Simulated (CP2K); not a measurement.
# BSi2H5O2 (SMILES B1O[SiH2][SiH2]O1): MNDO

Aim: the energy difference between two shapes of BSi2H5O2 at MNDO, from 2 runs. 

Program for the calculation: CP2K 2026.2.

3 further runs of the same task are left out: 1 that didn't finish, 2 set aside as unsound or not needed.

### Step 1. Starting point

The species is BSi2H5O2 (10 atoms), meant as a singlet with charge 0. SMILES: `B1O[SiH2][SiH2]O1`. Geometry: relaxed at GFN2-xTB. This is one conformer, not always the lowest.

Bond lengths: B1–O2 1.348 Å, O2–Si3 1.656 Å, Si3–Si4 2.322 Å, B1–O5 1.348 Å, Si4–O5 1.656 Å, B1–H6 1.171 Å, Si3–H7 1.466 Å, Si3–H8 1.465 Å, Si4–H9 1.465 Å, Si4–H10 1.465 Å. Some angles: B1–O2–Si3 120.9°, O2–B1–O5 118.5°, O2–Si3–Si4 89.9°, Si3–Si4–O5 89.9°, B1–O5–Si4 120.8°, O2–B1–H6 120.7°, O5–B1–H6 120.8°, O2–Si3–H7 103.7°, O2–Si3–H8 103.7°, Si4–Si3–H7 120.5°.

### Step 2. The energy at MNDO

Contents of molecule.inp:

```
&FORCE_EVAL
  METHOD QS
  &DFT
    &QS
      METHOD MNDO
      EPS_DEFAULT 1.0E-10
      &SE
        &COULOMB
          CUTOFF [angstrom] 50
          RC_RANGE [angstrom] 0
        &END
        &EXCHANGE
          CUTOFF [angstrom] 50
          RC_RANGE [angstrom] 0
        &END
      &END
    &END
    &POISSON
      PERIODIC NONE
      POISSON_SOLVER ANALYTIC
    &END
    &SCF
      SCF_GUESS ATOMIC
      EPS_SCF 1.0E-07
      MAX_SCF 80
      ADDED_MOS 2
      &DIAGONALIZATION
        ALGORITHM STANDARD
      &END
      &MIXING
        METHOD DIRECT_P_MIXING
        ALPHA 0.4
      &END
    &END
    &PRINT
      &MOMENTS
        PERIODIC F
        REFERENCE COM
        MAX_MOMENT 1
      &END
      &MO ON
        ENERGIES T
        OCCUPATION_NUMBERS T
        NDIGITS 6
        &EACH
          QS_SCF 0
        &END
        ADD_LAST NUMERIC
      &END
      &HIRSHFELD OFF
      &END
    &END
  &END
  &SUBSYS
    &CELL
      ABC 12.4 12 10.7
      PERIODIC NONE
    &END
    &COORD
      B      5.115735     6.601955     4.703015
      O      5.475915     5.332535     4.976825
      Si     7.039655     4.960285     5.375525
      Si     7.622735     7.197655     5.157775
      O      6.056995     7.565265     4.762635
      H      4.009995     6.862155     4.419365
      H      7.435285     3.986025     4.354645
      H      6.924615     4.352945     6.703545
      H      8.390005     7.655865     3.996455
      H      7.882515     8.013975     6.346455
    &END
  &END
&END

&GLOBAL
  PROJECT molecule
  RUN_TYPE ENERGY
  PRINT_LEVEL MEDIUM
&END
```

On the command line:

```
OMP_NUM_THREADS=1 cp2k.psmp -i molecule.inp > molecule.out 2>&1
```

The log of the run (excerpt; [...] marks lines left out):

```text
CP2K| version string:                                       CP2K version 2026.2
[...]
 GLOBAL| Method name                                                        CP2K
[...]
 GLOBAL| Run type                                                         ENERGY
[...]
                             - Atoms:                                         10
[...]
                             - Spherical basis functions:                     25
[...]
 Number of electrons:                                                         28
[...]
     1 P_Mix/Diag. 0.40E+00    0.0     0.72400774       -28.6536065389 -2.87E+01
[...]
    20 DIIS/Diag.  0.39E-07    0.0     0.00000007       -35.4258477698 -1.35E-13
  *** SCF run converged in    20 steps ***
  Core-core repulsion energy [eV]:                           1915.68443492813185
  Core Hamiltonian energy [eV]:                             -1537.01422784082615
  Two-electron integral energy [eV]:                        -2685.31309839108462
  Electronic energy [eV]:                                   -2879.67077703636869
  Total energy [eV]:                                         -963.98634210823673
  Atomic reference energy [eV]:                               957.01039111116904
  Heat of formation [kcal/mol]:                              -160.86926438650497
[...]
 SE_DIPOLE| Moment [Debye]         -3.29256455       0.78518954      -0.83178196
 SE_DIPOLE| Derivative [a.u.]       0.00000000       0.00000000       0.00000000
 ENERGY| Total FORCE_EVAL ( QS ) energy [hartree]            -35.425847769810296
[...]
```

Wall time 1.1 s (1 thread of Intel Xeon Platinum 8488C (Sapphire Rapids), shared host); peak memory 0.18 GiB.

### Step 3. The distorted shape at the same level

Contents of calc.inp:

```
&GLOBAL
  PROJECT calc
  RUN_TYPE ENERGY
  PRINT_LEVEL MEDIUM
&END GLOBAL
&FORCE_EVAL
  METHOD QUICKSTEP
  &DFT
    # Quickstep
    &QS
      METHOD MNDO
      EPS_DEFAULT 1.0E-10
      &SE
        &COULOMB
          CUTOFF [angstrom] 50
          RC_RANGE [angstrom] 0
        &END COULOMB
        &EXCHANGE
          CUTOFF [angstrom] 50
          RC_RANGE [angstrom] 0
        &END EXCHANGE
      &END SE
    &END QS
    # cluster boundary conditions
    &POISSON
      PERIODIC NONE
      POISSON_SOLVER ANALYTIC
    &END POISSON
    # self-consistent field
    &SCF
      SCF_GUESS ATOMIC
      EPS_SCF 1.0E-07
      MAX_SCF 80
      ADDED_MOS 2
      &DIAGONALIZATION
        ALGORITHM STANDARD
      &END DIAGONALIZATION
      &MIXING
        METHOD DIRECT_P_MIXING
        ALPHA 0.4
      &END MIXING
    &END SCF
    &PRINT
      &MOMENTS
        PERIODIC F
        REFERENCE COM
        MAX_MOMENT 1
      &END MOMENTS
      &MO ON
        ENERGIES T
        OCCUPATION_NUMBERS T
        NDIGITS 6
        &EACH
          QS_SCF 0
        &END EACH
        ADD_LAST NUMERIC
      &END MO
      &HIRSHFELD OFF
      &END HIRSHFELD
    &END PRINT
  &END DFT
  &SUBSYS
    &CELL
      ABC 12.4 12 10.7
      PERIODIC NONE
    &END CELL
    &COORD
      B      5.115735     6.601955     4.703015
      O      5.475915     5.332535     4.976825
      Si     6.835589     4.177251     5.451733
      Si     7.622735     7.197655     5.157775
      O      6.056995     7.565265     4.762635
      H      4.009995     6.862155     4.419365
      H      7.435285     3.986025     4.354645
      H      6.924615     4.352945     6.703545
      H      8.390005     7.655865     3.996455
      H      7.882515     8.013975     6.346455
    &END COORD
  &END SUBSYS
&END FORCE_EVAL
```

On the command line:

```
OMP_NUM_THREADS=1 cp2k.psmp calc.inp > calc.out
```

The log of the run (excerpt; [...] marks lines left out):

```text
CP2K| version string:                                       CP2K version 2026.2
[...]
 GLOBAL| Method name                                                        CP2K
[...]
 GLOBAL| Run type                                                         ENERGY
[...]
                             - Atoms:                                         10
[...]
                             - Spherical basis functions:                     25
[...]
 Number of electrons:                                                         28
[...]
     1 P_Mix/Diag. 0.40E+00    0.0     0.71967854       -28.6694087264 -2.87E+01
[...]
    25 DIIS/Diag.  0.53E-07    0.0     0.00000009       -35.2886220756 -1.14E-13
  *** SCF run converged in    25 steps ***
  Core-core repulsion energy [eV]:                           1857.43282812156167
  Core Hamiltonian energy [eV]:                             -1539.95029537241157
  Two-electron integral energy [eV]:                        -2555.46954763631038
  Electronic energy [eV]:                                   -2817.68506919056699
  Total energy [eV]:                                         -960.25224106900509
  Atomic reference energy [eV]:                               957.01039111116904
  Heat of formation [kcal/mol]:                               -74.75884193964546
[...]
 SE_DIPOLE| Moment [Debye]         -2.73472785       5.74644482      -1.47893173
 SE_DIPOLE| Derivative [a.u.]       0.00000000       0.00000000       0.00000000
 ENERGY| Total FORCE_EVAL ( QS ) energy [hartree]            -35.288622075633334
[...]
```

Wall time 0.95 s (1 thread of Intel Xeon Platinum 8488C (Sapphire Rapids), shared host); peak memory 0.18 GiB.

### Step 4. Results

At MNDO:

```
                              quantity            value
             first shape: total energy     -35.42585 Eh
            first shape: dipole moment           3.49 D
              first shape: HOMO energy         -9.70 eV
              first shape: LUMO energy         -0.34 eV
            first shape: HOMO–LUMO gap          9.35 eV
        first shape: heat of formation  -160.9 kcal/mol
         distorted shape: total energy     -35.28862 Eh
        distorted shape: dipole moment           6.53 D
          distorted shape: HOMO energy         -6.48 eV
          distorted shape: LUMO energy         -1.37 eV
        distorted shape: HOMO–LUMO gap          5.11 eV
    distorted shape: heat of formation   -74.8 kcal/mol
energy change with the atoms displaced         3.734 eV
```

With the atoms displaced the energy rises by 3.73 eV (86 kcal/mol). The first shape isn't relaxed at this level, so the change isn't measured from a minimum.
